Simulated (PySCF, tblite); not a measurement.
**C3H10AlGeN: geometry, infrared bands and NMR shifts**

Aim: predict the infrared bands and NMR shifts of C3H10AlGeN (`C#[N+][AlH2-][C@@H](C)[GeH3]`).

Programs: tblite 0.8.0 and PySCF 2.14.0, with density-fitted response routines of our own. Each step states its level of theory. These are calculated values for one molecule in the gas phase, unless marked as measured. Atoms are numbered from 0 throughout.

## Step 1: The starting structure

16 atoms, charge 0, multiplicity 1; geometry from: force field or distance geometry start.

Bonds of the start (Å): C0–N1 1.19, N1–Al2 1.84, Al2–C3 2.00, C3–C4 1.52, C3–Ge5 1.96, C0–H6 1.06, Al2–H7 1.60, Al2–H8 1.61, C3–H9 1.08, C4–H10 1.11, C4–H11 1.12, C4–H12 1.13, Ge5–H13 1.55, Ge5–H14 1.55, Ge5–H15 1.56.

## Step 2: Geometry optimisation with GFN2-xTB

Job settings and geometry (Å):

```
{"job": {"kind": "relax", "xc": "GFN2-xTB", "basis": "xTB"}, "charge": 0, "multiplicity": 1}
C      3.529000    -0.365400     0.267600
N      2.480600     0.188900     0.161900
Al     0.864900     1.051200    -0.009200
C     -0.635800    -0.208300    -0.400700
C     -0.393800    -1.420100     0.478100
Ge    -2.264000     0.646600     0.281800
H      4.472400    -0.846900     0.362000
H      0.510700     1.958000     1.265600
H      1.002600     2.081200    -1.237700
H     -0.693700    -0.420900    -1.453800
H     -0.846700    -2.342000     0.045900
H      0.704100    -1.636500     0.568700
H     -0.764200    -1.287000     1.533800
H     -3.503500    -0.263100     0.111100
H     -2.423200     1.963000    -0.523800
H     -2.047000     0.910300     1.804700
```

Launch:

```console
$ OMP_NUM_THREADS=1 python probes_run.py task.json out
```

The driver reads the jobs from task.json and runs them one after another.

**Question.** This job is followed by: GFN2-xTB harmonic vibrations, gas phase; GIAO PBE0/pcSseg-1 NMR shielding, non-relativistic, gas phase. What will the session give for the following? strongest single infrared mode (GFN2-xTB); zero-point energy (GFN2-xTB); ¹³C shifts against TMS (PBE0/pcSseg-1); ¹H shifts against TMS (PBE0/pcSseg-1, means over atoms taken as alike); ¹⁵N shifts against NH3 (PBE0/pcSseg-1); ²⁷Al shifts against AlH4- (PBE0/pcSseg-1); ⁷³Ge shifts against GeMe4 (PBE0/pcSseg-1).

The runs gave:

| quantity | value |
| --- | --- |
| strongest single infrared mode (GFN2-xTB) | 791 cm⁻¹, 690 km/mol |
| zero-point energy (GFN2-xTB) | 65.3 kcal/mol |
| ¹³C shifts against TMS (PBE0/pcSseg-1) | 129.1, 18.7, 2.1 ppm |
| ¹H shifts against TMS (PBE0/pcSseg-1, means over atoms taken as alike) | 5.22, 4.10, 4.00, 3.67, 1.19, -0.24 ppm |
| ¹⁵N shifts against NH3 (PBE0/pcSseg-1) | 248.4 ppm |
| ²⁷Al shifts against AlH4- (PBE0/pcSseg-1) | 73.3 ppm |
| ⁷³Ge shifts against GeMe4 (PBE0/pcSseg-1) | -223 ppm |

In words: Relaxing lowered the energy by 0.984 eV in 141 steps; the close pair that moved most is N1–Al2, from 1.839 to 1.969 Å. No mode is imaginary among the 42: a minimum at this level. The strongest single mode, at 791 cm⁻¹, is spread over several atoms, H13, H14, H15, H7 among them. GFN2-xTB is a fitted tight-binding method: band positions and strengths are rough. Its intensities can rank the bands wrongly. At PBE0/pcSseg-1: The widest tensor belongs to N1: span 483 ppm, with a paramagnetic part of -313 ppm. Spin-orbit coupling is left out, which matters for shieldings and couplings at and beside the heavy atoms.

Wall-clock times with 16 atoms in the input: PBE0/pcSseg-1 NMR shielding in PySCF, 53 s, on one thread of Arm Neoverse N1. The hosts were shared, so the times are rough.
